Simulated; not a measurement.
# Al3TeO2: what a guessed cell relaxes into, part 2 of 2

Aim: relax a trial structure of Al3TeO2 and see where it ends.

DFT PBE, scalar-relativistic, plane waves, PAW. The steps go on from the part before.

### 4 Relaxation on the finer mesh

The end of the coarse run is made exact in the group found at a tolerance of 0.06 Å and reduced to its primitive cell.

The input, input.yaml:

```yaml
crystal:
  lattice:
    - [3.3965181096, 0.0, 0.0]
    - [0.0, 3.3965181096, 0.0]
    - [0.0, 0.0, 9.2247043471]
  atoms:
    - { symbol: Al, position: [0.0, 0.0, 0.7865442735] }
    - { symbol: Al, position: [0.0, 0.0, 0.2134557265] }
    - { symbol: Al, position: [0.0, 0.0, 0.5] }
    - { symbol: Te, position: [0.5, 0.5, 0.0] }
    - { symbol: O, position: [0.0, 0.0, 0.0] }
    - { symbol: O, position: [0.5, 0.5, 0.5] }
basis:
  ecutwfc: 420
kpoints:
  mp_grid: { grid: [12, 12, 4] }
hamiltonian:
  xc: pbe
scf:
  occupations: { method: gaussian, width: 0.1 }
output:
  forces: true
  stress: true
  eigenvalues: true
relax:
  adjacent_minimum: "off"
  f_tol: 0.01
  max_steps: 80
  cell: { stress_tol: 0.05 }
```

On the command line:

```sh
dft run input.yaml --threads 1 --pin off --max-ram 2048MiB --backend cpu --events-out ev --progress --plain --runs-dir out
```

Output:

```text
Warning: RAYON_NUM_THREADS=1 ignored (pool sized by the plan → 1); use --threads N
Engine: dft, aarch64-unknown-linux-gnu
Pseudopotentials: kind: paw
Pseudopotential: Al, paw, valence charge 3, recommended cutoff 420 eV (normal), Al.paw
Pseudopotential: Te, paw, valence charge 16, recommended cutoff 420 eV (normal), Te.paw
Pseudopotential: O, paw, valence charge 6, recommended cutoff 420 eV (normal), O.paw
Functional definition: PBE
  parameter kappa = 0.804
  parameter beta = 0.06672455060314922
  exchange = pbe_x(kappa = kappa, mu = beta*pi^2/3)
  correlation = pbe_c(beta = beta)
Crystal: 6 atoms, lattice volume = 106.419 Å³
Basis set: ecut = 420 eV, 2075 PW (Γ), exchange–correlation on 48×48×128 points (8 copies of the dense FFT grid, shifted against one another)
Bands: 25, of which v1, the nominal top of the filled ones, is band 19 counted from 1 (18 counted from 0)
Symmetry: 16 space group operations
Space group: P4/mmm (ITA 123), of the structure as read, at distance tolerance 4.7e-5 Å
k-points: 84 of 576
Non-local potential: Al, projectors of the file, l = 0: 2, l = 1: 2, l = 2: 1
Non-local potential: Te, projectors of the file, l = 0: 2, l = 1: 2, l = 2: 2, l = 3: 2
Non-local potential: O, projectors of the file, l = 0: 2, l = 1: 2, l = 2: 1
PAW form: soft (Blöchl's): semilocal exchange-correlation on the pseudo side does not see the compensation charge
PAW one-centre angular grid: Al, 110 points (default); XC on 64 Gauss nodes
PAW one-centre angular grid: Te, 590 points (default); XC on 64 Gauss nodes
PAW one-centre angular grid: O, 110 points (default); XC on 64 Gauss nodes
Initial density: superposition of atomic densities (neutral atoms: chi_scale 0, normalization atom), corrected by the library's trained network
Initial wavefunctions: pseudopotential atomic-orbital guess
Functional: x = pbe(κ = 0.804, μ = 0.2195149727645171), c = pbe(β = 0.06672455060314922)
SCF iter   1: F=—  HF=-9723.155008 eV  |F-HF|=—  |Δ(HF+E_count)|=         —  Δρ=7.32e-3  dr2=3.24e-1  ethr=1.77e-3  ⟨swp⟩=7.2  Hψ=11291  notcnv=0
preconditioner: auto → Kerker (q_TF=auto, 2.288 Å⁻¹)  [metal: Δε(μ)=0.039 eV  Ē_g=8.430 eV  σ=0.100 eV  W_gap=0.21  n_scr=18 (ndim 8)  ℏωp=18.0 eV  f_vac=0.000  D(μ)=2.55/eV (n_scr^D=18)]
SCF iter   2: F=—  HF=-9723.137402 eV  |F-HF|=—  |Δ(HF+E_count)|=   1.76e-2  Δρ=4.00e-3  dr2=1.46e-1  ethr=8.75e-4  ⟨swp⟩=1.0  Hψ=2772  notcnv=0
SCF iter   3: F=—  HF=-9723.123398 eV  |F-HF|=—  |Δ(HF+E_count)|=   1.40e-2  Δρ=1.00e-3  dr2=3.69e-3  ethr=3.95e-4  ⟨swp⟩=1.2  Hψ=2010  notcnv=0
SCF iter   4: F=—  HF=-9723.122992 eV  |F-HF|=—  |Δ(HF+E_count)|=   4.06e-4  Δρ=4.39e-4  dr2=5.48e-4  ethr=9.98e-6  ⟨swp⟩=2.1  Hψ=3698  notcnv=0  defer=8
SCF iter   5: F=—  HF=-9723.122904 eV  |F-HF|=—  |Δ(HF+E_count)|=   8.76e-5  Δρ=1.50e-4  dr2=7.21e-5  ethr=1.48e-6  ⟨swp⟩=1.2  Hψ=2242  notcnv=0  defer=8
SCF iter   6: F=—  HF=-9723.123037 eV  |F-HF|=—  |Δ(HF+E_count)|=   1.33e-4  Δρ=4.56e-5  dr2=3.41e-6  ethr=1.95e-7  ⟨swp⟩=2.0  Hψ=2633  notcnv=0  defer=21
SCF iter   7: F=—  HF=-9723.123038 eV  |F-HF|=—  |Δ(HF+E_count)|=   4.81e-7  Δρ=1.58e-5  dr2=2.92e-7  ethr=9.21e-9  ⟨swp⟩=2.4  Hψ=2918  notcnv=0  defer=22
SCF iter   8: F=-9723.123038 eV  HF=-9723.123038 eV  |F-HF|=1.53e-8  |Δ(HF+E_count)|=   3.98e-9  Δρ=5.01e-6  dr2=2.66e-8  ethr=2.70e-10  ⟨swp⟩=9.7  Hψ=9515  notcnv=0
SCF 1 converged in 8 iterations: F = -9723.123038 eV  dr2 = 2.66e-8
relax step   1: F+E_penalty+E_count = -9723.12303779 eV  Δ(F+E_penalty+E_count) = +0.000e0 eV  max|allowed force component| = 3.055e-2 eV/Å  Δτ_max = 0.0000 Å  P = -0.152 GPa  Ω = 106.419 Å³  (8 SCF iters, dr2 threshold 1.00e-7 eV, accepted)
Crystal: 6 atoms, lattice volume = 106.016 Å³
Basis set: ecut = 420 eV, 2067 PW (Γ), exchange–correlation on 48×48×128 points (8 copies of the dense FFT grid, shifted against one another)
Initial density: handed on by an earlier stage of this run
Initial wavefunctions: those handed on with the density
iter 1 solved again at ethr=1.60e-6 eV; its pass at ethr=3.10e-3 eV (dr2=5.91e-4 eV) is discarded
SCF iter   1: F=—  HF=-9723.124367 eV  |F-HF|=—  |Δ(HF+E_count)|=         —  Δρ=3.73e-4  dr2=5.41e-4  ethr=1.60e-6  ⟨swp⟩=2.1  Hψ=11019  notcnv=0
preconditioner: auto → Kerker (q_TF=auto, 2.289 Å⁻¹)  [metal: Δε(μ)=0.004 eV  Ē_g=8.460 eV  σ=0.100 eV  W_gap=0.02  n_scr=18 (ndim 8)  ℏωp=18.0 eV  f_vac=0.000  D(μ)=2.98/eV (n_scr^D=18)]
SCF iter   2: F=—  HF=-9723.124295 eV  |F-HF|=—  |Δ(HF+E_count)|=   7.22e-5  Δρ=2.37e-4  dr2=2.27e-4  ethr=1.46e-6  ⟨swp⟩=1.0  Hψ=2100  notcnv=0
SCF iter   3: F=—  HF=-9723.124377 eV  |F-HF|=—  |Δ(HF+E_count)|=   8.17e-5  Δρ=3.89e-5  dr2=3.02e-6  ethr=6.14e-7  ⟨swp⟩=2.2  Hψ=2844  notcnv=0
SCF iter   4: F=—  HF=-9723.124376 eV  |F-HF|=—  |Δ(HF+E_count)|=   2.46e-7  Δρ=1.49e-5  dr2=5.19e-7  ethr=8.17e-9  ⟨swp⟩=2.1  Hψ=2860  notcnv=0
iter 5 did not close the SCF: its close was put off for the readings that it lacked (scf_convergence_deferred on its scf_iter line)
SCF iter   5: F=-9723.124376 eV  HF=-9723.124376 eV  |F-HF|=4.48e-8  |Δ(HF+E_count)|=   4.20e-8  Δρ=4.26e-6  dr2=6.46e-8  ethr=1.40e-9  ⟨swp⟩=2.6  Hψ=3484  notcnv=0
SCF iter   6: F=-9723.124376 eV  HF=-9723.124376 eV  |F-HF|=2.34e-9  |Δ(HF+E_count)|=   2.30e-9  Δρ=1.31e-6  dr2=4.08e-9  ethr=1.75e-10  ⟨swp⟩=2.3  Hψ=6866  notcnv=0
SCF 2 converged in 6 iterations: F = -9723.124376 eV  dr2 = 4.08e-9
relax step   2: F+E_penalty+E_count = -9723.12437627 eV  Δ(F+E_penalty+E_count) = -1.338e-3 eV  max|allowed force component| = 5.668e-2 eV/Å  Δτ_max = 0.0007 Å  P = +0.104 GPa  Ω = 106.016 Å³  energy of the carried Pulay correction = +6.489e-4 eV  (6 SCF iters, dr2 threshold 2.67e-7 eV, accepted)
Crystal: 6 atoms, lattice volume = 105.475 Å³
Basis set: ecut = 420 eV, 2063 PW (Γ), exchange–correlation on 48×48×128 points (8 copies of the dense FFT grid, shifted against one another)
iter 1 solved again at ethr=2.60e-5 eV; its pass at ethr=3.10e-3 eV (dr2=9.61e-3 eV) is discarded
SCF iter   1: F=—  HF=-9723.128497 eV  |F-HF|=—  |Δ(HF+E_count)|=         —  Δρ=1.60e-3  dr2=8.77e-3  ethr=2.60e-5  ⟨swp⟩=2.4  Hψ=11391  notcnv=0
preconditioner: auto → Kerker (q_TF=auto, 2.291 Å⁻¹)  [metal: Δε(μ)=0.018 eV  Ē_g=8.487 eV  σ=0.100 eV  W_gap=0.10  n_scr=18 (ndim 8)  ℏωp=18.1 eV  f_vac=0.000  D(μ)=2.95/eV (n_scr^D=18)]
SCF iter   2: F=—  HF=-9723.127758 eV  |F-HF|=—  |Δ(HF+E_count)|=   7.39e-4  Δρ=8.23e-4  dr2=3.15e-3  ethr=2.37e-5  ⟨swp⟩=1.0  Hψ=2100  notcnv=0
SCF iter   3: F=—  HF=-9723.127299 eV  |F-HF|=—  |Δ(HF+E_count)|=   4.59e-4  Δρ=1.27e-4  dr2=7.25e-5  ethr=8.52e-6  ⟨swp⟩=1.1  Hψ=2108  notcnv=0
SCF iter   4: F=—  HF=-9723.127404 eV  |F-HF|=—  |Δ(HF+E_count)|=   1.04e-4  Δρ=4.43e-5  dr2=2.21e-6  ethr=1.96e-7  ⟨swp⟩=2.2  Hψ=2798  notcnv=0
iter 5 did not close the SCF: its close was put off for the readings that it lacked (scf_convergence_deferred on its scf_iter line)
SCF iter   5: F=-9723.127404 eV  HF=-9723.127404 eV  |F-HF|=1.22e-7  |Δ(HF+E_count)|=   1.59e-7  Δρ=1.10e-5  dr2=2.96e-7  ethr=5.98e-9  ⟨swp⟩=2.1  Hψ=3414  notcnv=0
SCF iter   6: F=-9723.127404 eV  HF=-9723.127404 eV  |F-HF|=6.42e-9  |Δ(HF+E_count)|=   4.28e-9  Δρ=4.95e-6  dr2=4.31e-8  ethr=8.00e-10  ⟨swp⟩=3.5  Hψ=8788  notcnv=0
SCF 3 converged in 6 iterations: F = -9723.127404 eV  dr2 = 4.31e-8
relax step   3: F+E_penalty+E_count = -9723.12740397 eV  Δ(F+E_penalty+E_count) = -3.028e-3 eV  max|allowed force component| = 5.288e-2 eV/Å  Δτ_max = 0.0083 Å  P = +0.322 GPa  Ω = 105.475 Å³  energy of the carried Pulay correction = +1.522e-3 eV  (6 SCF iters, dr2 threshold 5.32e-7 eV, accepted)
[... from here on, the SCF cycles and remarks between the steps are left out ...]
relax step   4: F+E_penalty+E_count = -9723.13222019 eV  Δ(F+E_penalty+E_count) = -4.816e-3 eV  max|allowed force component| = 2.417e-2 eV/Å  Δτ_max = 0.0676 Å  P = +2.408 GPa  Ω = 102.088 Å³  energy of the carried Pulay correction = +7.096e-3 eV  (7 SCF iters, dr2 threshold 6.00e-7 eV, rejected (line search))
relax step   5: F+E_penalty+E_count = -9723.13762530 eV  Δ(F+E_penalty+E_count) = -1.022e-2 eV  max|allowed force component| = 7.786e-3 eV/Å  Δτ_max = 0.0298 Å  P = +0.525 GPa  Ω = 104.650 Å³  energy of the carried Pulay correction = +2.864e-3 eV  (10 SCF iters, accepted)
relax step   6: F+E_penalty+E_count = -9723.14805948 eV  Δ(F+E_penalty+E_count) = -1.043e-2 eV  max|allowed force component| = 2.343e-3 eV/Å  Δτ_max = 0.0365 Å  P = +0.982 GPa  Ω = 103.854 Å³  energy of the carried Pulay correction = +4.168e-3 eV  (6 SCF iters, dr2 threshold 6.00e-7 eV, accepted)
relax step   7: F+E_penalty+E_count = -9723.15015422 eV  Δ(F+E_penalty+E_count) = -2.095e-3 eV  max|allowed force component| = 1.830e-3 eV/Å  Δτ_max = 0.0014 Å  P = -0.038 GPa  Ω = 105.245 Å³  energy of the carried Pulay correction = +1.896e-3 eV  (6 SCF iters, dr2 threshold 6.00e-7 eV, accepted)
relax step   8: F+E_penalty+E_count = -9723.15415624 eV  Δ(F+E_penalty+E_count) = -4.002e-3 eV  max|allowed force component| = 9.559e-4 eV/Å  Δτ_max = 0.0000 Å  P = -0.000 GPa  Ω = 105.245 Å³  stress off target by 2.22e-1 GPa  SCF on the basis re-selected at this cell (its energy is not comparable with the rows above)  (7 SCF iters)
relax step   9: F+E_penalty+E_count = -9723.15472517 eV  Δ(F+E_penalty+E_count) = -5.689e-4 eV  max|allowed force component| = 2.924e-3 eV/Å  Δτ_max = 0.0046 Å  P = +0.003 GPa  Ω = 105.257 Å³  energy of the carried Pulay correction = -3.455e-5 eV  (6 SCF iters, dr2 threshold 1.23e-7 eV, accepted)
relax step  10: F+E_penalty+E_count = -9723.15468799 eV  Δ(F+E_penalty+E_count) = +3.718e-5 eV  max|allowed force component| = 4.388e-3 eV/Å  Δτ_max = 0.0028 Å  P = -0.037 GPa  Ω = 105.302 Å³  energy of the carried Pulay correction = -1.119e-4 eV  (6 SCF iters, dr2 threshold 7.72e-9 eV, accepted)
relax step  11: F+E_penalty+E_count = -9723.15480509 eV  Δ(F+E_penalty+E_count) = -1.171e-4 eV  max|allowed force component| = 4.392e-3 eV/Å  Δτ_max = 0.0000 Å  P = -0.035 GPa  Ω = 105.302 Å³  stress off target by 5.25e-2 GPa  SCF on the basis re-selected at this cell (its energy is not comparable with the rows above)  (6 SCF iters)
relax step  12: F+E_penalty+E_count = -9723.15486415 eV  Δ(F+E_penalty+E_count) = -5.906e-5 eV  max|allowed force component| = 6.527e-3 eV/Å  Δτ_max = 0.0005 Å  P = +0.010 GPa  Ω = 105.265 Å³  energy of the carried Pulay correction = +5.464e-5 eV  (6 SCF iters, dr2 threshold 6.89e-9 eV, accepted)
iter 1 solved again at ethr=2.11e-7 eV; its pass at ethr=3.10e-3 eV (dr2=7.79e-5 eV) is discarded
SCF iter   1: F=—  HF=-9723.154880 eV  |F-HF|=—  |Δ(HF+E_count)|=         —  Δρ=5.63e-6  dr2=1.76e-8  ethr=2.11e-7  ⟨swp⟩=3.2  Hψ=16704  notcnv=0
eigensolver tolerance schedule: the retry pair's looser diagonalisation over-reported the residual by 4427.15 of it (diagonalisation noise at 0.43 of the residual, at the tolerance the schedule requests for it); recorded, not acted on — ethr = c·dr2/N_el stays at c = 1.0e-1
preconditioner: auto → Kerker (q_TF=auto, 2.292 Å⁻¹)  [metal: Δε(μ)=0.012 eV  Ē_g=8.570 eV  σ=0.100 eV  W_gap=0.07  n_scr=18 (ndim 8)  ℏωp=18.1 eV  f_vac=0.000  D(μ)=2.33/eV (n_scr^D=10)]
SCF iter   2: F=—  HF=-9723.154807 eV  |F-HF|=—  |Δ(HF+E_count)|=   7.26e-5  Δρ=3.15e-6  dr2=2.48e-9  ethr=4.75e-11  ⟨swp⟩=3.0  Hψ=4772  notcnv=0
SCF iter   3: F=—  HF=-9723.154807 eV  |F-HF|=—  |Δ(HF+E_count)|=   3.32e-9  Δρ=1.51e-6  dr2=6.28e-10  ethr=6.71e-12  ⟨swp⟩=2.3  Hψ=3006  notcnv=0
SCF iter   4: F=—  HF=-9723.154807 eV  |F-HF|=—  |Δ(HF+E_count)|=   1.27e-9  Δρ=1.71e-7  dr2=1.14e-10  ethr=1.70e-12  ⟨swp⟩=2.0  Hψ=3219  notcnv=0
iter 5 did not close the SCF: its close was put off for the readings that it lacked (scf_convergence_deferred on its scf_iter line)
SCF iter   5: F=-9723.154807 eV  HF=-9723.154807 eV  |F-HF|=1.82e-11  |Δ(HF+E_count)|=  7.28e-12  Δρ=9.21e-8  dr2=2.98e-11  ethr=1.00e-12  ⟨swp⟩=1.0  Hψ=2100  notcnv=0
iter 6 did not close the SCF: its close was put off for the readings that it lacked (scf_convergence_deferred on its scf_iter line)
SCF iter   6: F=-9723.154807 eV  HF=-9723.154807 eV  |F-HF|=1.82e-12  |Δ(HF+E_count)|=  1.82e-12  Δρ=4.92e-8  dr2=5.94e-12  ethr=1.00e-12  ⟨swp⟩=1.0  Hψ=2100  notcnv=0
iter 7 did not close the SCF: its close was put off for the readings that it lacked (scf_convergence_deferred on its scf_iter line)
SCF iter   7: F=-9723.154807 eV  HF=-9723.154807 eV  |F-HF|=3.64e-12  |Δ(HF+E_count)|=  1.82e-12  Δρ=2.93e-8  dr2=1.33e-12  ethr=1.00e-12  ⟨swp⟩=1.0  Hψ=2100  notcnv=0
iter 8 did not close the SCF: its close was put off for the readings that it lacked (scf_convergence_deferred on its scf_iter line)
SCF iter   8: F=-9723.154807 eV  HF=-9723.154807 eV  |F-HF|=0.00e0  |Δ(HF+E_count)|=  3.64e-12  Δρ=1.23e-8  dr2=2.35e-13  ethr=1.00e-12  ⟨swp⟩=1.0  Hψ=2100  notcnv=0
SCF iter   9: F=-9723.154807 eV  HF=-9723.154807 eV  |F-HF|=0.00e0  |Δ(HF+E_count)|=  7.28e-12  Δρ=5.66e-9  dr2=4.87e-14  ethr=1.00e-12  ⟨swp⟩=2.1  Hψ=5111  notcnv=0
SCF 13 converged in 9 iterations: F = -9723.154807 eV  dr2 = 4.87e-14
relax step  13: F+E_penalty+E_count = -9723.15480691 eV  Δ(F+E_penalty+E_count) = +5.724e-5 eV  max|allowed force component| = 6.534e-3 eV/Å  Δτ_max = 0.0000 Å  P = +0.010 GPa  Ω = 105.265 Å³  stress off target by 2.32e-2 GPa  SCF on the basis re-selected at this cell (its energy is not comparable with the rows above)  (9 SCF iters)
basis re-selected at this cell: Δ(F+E_penalty+E_count) = +5.724e-5 eV, ΔP = -0.000 GPa vs the last step (what re-selecting the basis moved, of the pressure what is left beyond the Pulay correction that the steps carried, after the strain that the cell walked since its last selection, with what the two solves' SCF thresholds leave and, on support functions, any second-order correction that the steps lacked; it is no measure of the basis error at this ecutwfc). This SCF's stress stands 2.32e-2 GPa from its target on what of the cell is left free (relax.cell.stress_tol is 5.00e-2 GPa) and its largest allowed force component is 6.53e-3 eV/Å (relax.f_tol is 1.00e-2 eV/Å): within both
SCF converged after 9 iterations
Free energy (F): -9723.154807 eV
Harris-Foulkes:  -9723.154807 eV  (|F-HF|=0.00e0)
Internal energy: -9723.143170 eV  (E = F + TS)
E sigma→0 (E₀):  -9723.148988 eV
Entropy (-TS):   -0.011637 eV (-1.939 meV/atom)
Fermi energy:    7.744411 eV
--- Per-component energies (eV) ---
  E_band       = -292.017520
  E_kinetic    = 591.559068
  E_local      = -3860.094796  (includes V_loc(G=0)·N_el)
  E_nonlocal   = -184.344352
  E_hartree    = 1997.134196
  E_xc         = -388.338330
  E_vxc        = -375.740845  (∫ρ·V_xc dr)
  E_paw        = -6376.621097  (= ΣΔE_a)
  E_vpaw       = -457.669397  (= ΣTr[D̂ρ^β])
  E_aug_tail   = 0.004425  (compensation charges beyond the density's cutoff)
  E_ewald      = -1502.442284
  E_smearing   = -0.011637  (= −TS)
  E_closure    = 0.000000  (closes the sum)
  Σ components = -9723.154807   (vs F -9723.154807, Δ=0.00e0)
--- Forces (eV/Å), atoms counted from 1 ---
  atom   1  Al     0.00000000     0.00000000    -0.00653412
  atom   2  Al    -0.00000000     0.00000000     0.00653412
  atom   3  Al     0.00000000     0.00000000     0.00000000
  atom   4  Te    -0.00000000    -0.00000000     0.00000000
  atom   5  O      0.00000000    -0.00000000     0.00000000
  atom   6  O      0.00000000     0.00000000     0.00000000
  max |Σ_I F_I| component: 8.67e-19 eV/Å
--- Stress (GPa, compression-positive) ---
        0.023217       0.000000       0.000000
        0.000000       0.023217       0.000000
        0.000000       0.000000      -0.016648
  P = ⅓ Tr σ = 0.0099 GPa (0.099 kbar)
--- Band table (eV; the first three rows and the last of 84) ---
  k-point 0: bands = ["-30.9407", "-30.8838", "-30.7035", "-30.7035", "-30.6588", "-13.9622", "-10.0723", "-3.6309", "-1.8943", "0.6396", "0.6396", "1.7795", "2.3152", "4.6076", "4.6076", "4.9814", "5.5246", "7.1218", "10.8916", "10.8916", "11.0528", "11.2813", "11.8050", "12.6702", "12.6702"]
  k-point 1: bands = ["-30.9407", "-30.8838", "-30.7035", "-30.7035", "-30.6588", "-13.9622", "-10.0723", "-3.6316", "-1.8882", "0.6397", "0.6397", "1.6883", "2.4177", "4.6077", "4.6077", "5.0101", "5.3535", "7.5432", "9.9845", "10.8893", "10.8893", "11.0584", "12.6874", "12.6874", "13.2216"]
  k-point 2: bands = ["-30.9407", "-30.8838", "-30.7035", "-30.7035", "-30.6588", "-13.9622", "-10.0724", "-3.6324", "-1.8821", "0.6397", "0.6397", "1.6168", "2.5013", "4.6078", "4.6078", "5.1159", "5.1324", "8.2668", "8.9435", "10.8871", "10.8871", "11.0640", "12.7049", "12.7049", "13.4440"]
  k-point 83: bands = ["-30.9273", "-30.8699", "-30.7151", "-30.7151", "-30.6259", "-12.7262", "-9.4929", "-3.3449", "-2.0380", "-2.0380", "0.6582", "2.6213", "2.6213", "5.0517", "5.2432", "5.5646", "6.2317", "7.0302", "7.0302", "7.6125", "7.6125", "10.1561", "10.5824", "10.5824", "10.5984"]
--- Relaxed structure (10 steps of the walk, 9 accepted, 3 SCFs on fresh bases) ---
  F+E_penalty+E_count = -9723.15480691 eV   max|allowed force component| = 6.534e-3 eV/Å   (the final SCF, on the basis selected at the relaxed cell)
  cell:  # Å, volume = 105.2652 Å³
    - [3.282602444751651, -1.5874454809902102e-33, -8.217338322802554e-33]
    - [-1.0352905310805718e-33, 3.282602444751651, -3.1058715932417156e-34]
    - [-2.4098475769291444e-32, -8.43532884654202e-34, 9.768956932770962]
  atoms:
    - { symbol: Al, position: [-2.3551213751356226e-34, -1.2920620769444632e-37, 0.7777861642942643] }
    - { symbol: Al, position: [5.7604773420446475e-34, -1.292062076944677e-37, 0.22221383570573566] }
    - { symbol: Al, position: [1.0859891485229045e-33, 1.8642609967344442e-36, 0.5] }
    - { symbol: Te, position: [0.49999999999999994, 0.49999999999999994, 1.9588742932203e-21] }
    - { symbol: O, position: [-9.510090116304657e-34, -1.2920620769446444e-36, 1.9588742932203e-21] }
    - { symbol: O, position: [0.49999999999999994, 0.49999999999999994, 0.5] }
```

It took 2.2 min on 1 thread of Arm Neoverse V2, shared host; peak memory 0.48 GiB.

Step by step:

```csv
step,E - E(step 1) (eV/cell),largest force component (eV/Å),pressure (GPa),volume (Å³)
1,0.0000,0.0306,-0.15,106.42
2,-0.0013,0.0567,0.10,106.02
3,-0.0044,0.0529,0.32,105.47
4,-0.0092,0.0242,2.41,102.09
5,-0.0146,0.0078,0.52,104.65
6,-0.0250,0.0023,0.98,103.85
7,-0.0271,0.0018,-0.04,105.24
8,-0.0311,0.0010,0.00,105.24
9,-0.0317,0.0029,0.00,105.26
10,-0.0317,0.0044,-0.04,105.30
11,-0.0318,0.0044,-0.03,105.30
12,-0.0318,0.0065,0.01,105.27
13,-0.0318,0.0065,0.01,105.27
```

Step 1 is the start. Steps 8, 11, 13 each repeat the geometry before them on a plane-wave basis chosen anew, so the energy can jump there without any move. Step 4 was tried and not accepted. The walk judges its steps with a correction for the finite basis (Pulay term) that this column leaves out, so accepted steps can climb here and lower ones be refused.

|  | before | after | change |
| --- | --- | --- | --- |
| a (Å) | 3.397 | 3.283 | -3.4 % |
| b (Å) | 3.397 | 3.283 | -3.4 % |
| c (Å) | 9.225 | 9.769 | +5.9 % |
| volume (Å³/atom) | 17.74 | 17.54 | -1.1 % |
| shortest distance (Å) | 1.969 | 2.171 | +10.2 % |
| space group (0.01 Å) | P4/mmm | P4/mmm | same |

Forces and stress were held to the start's 16 operations: a distortion of lower symmetry was not tested.

### 5 A further run, with the input changed

Edit input.yaml of step 4 so:

```diff
@@ -15,3 +15,3 @@
 kpoints:
-  mp_grid: { grid: [12, 12, 4] }
+  mp_grid: { grid: [0, 12, 4] }
 hamiltonian:
@@ -20,6 +20,7 @@
   occupations: { method: gaussian, width: 0.1 }
+  max_iter: 100
 output:
   forces: true
+  eigenvalues: true
   stress: true
-  eigenvalues: true
 relax:
```

On the command line:

```sh
dft run input.yaml --threads 1 --pin off --max-ram 2048MiB --backend cpu --events-out ev --progress --plain --runs-dir out
```

Output:

```text
Error: invalid value for `kpoints.mp_grid.grid`: each dimension must be in 1..=255
```

It took 0.06 s on 1 thread of Arm Neoverse V2, shared host; peak memory 0.074 GiB.

### 6 Diagnosis

The run ended at the input check. Its message: «invalid value for `kpoints.mp_grid.grid`: each dimension must be in 1..=255»

Look at the input: kpoints.mp_grid.grid is [0, 12, 4]. No mesh follows from the k-point block as it stands.

What to do: set kpoints.mp_grid.grid to [12, 12, 4].

### 7 Summary of results

What follows sums up all 2 parts. Changes of volume or cell count from the first structure of part 1.

| quantity | value |
| --- | --- |
| symmetry at the end (tolerance 0.05 Å) | space group P4/mmm (No. 123) |
| conventional cell | a = 3.283 Å, b = 3.283 Å, c = 9.769 Å, α = 90.00°, β = 90.00°, γ = 90.00° |
| volume | 17.54 Å³/atom |
| energy over the elements (uncorrected; H, N, O, F and Cl as molecules) | -0.12 eV/atom |
| gap on the mesh | none (metal) |

**Reading.** The space group P4/mmm (No. 123) is kept, and the volume per atom grows by 4.8 % from the first guess. A negative formation energy is needed for stability but isn't enough; other structures and compounds were not set against it here. No finished test with a distortion of lower symmetry is shown, so the end may be a saddle point. Spin-orbit coupling is left out for Te. Spin polarisation is off in the runs that give these values; a magnetic solution could lie lower.
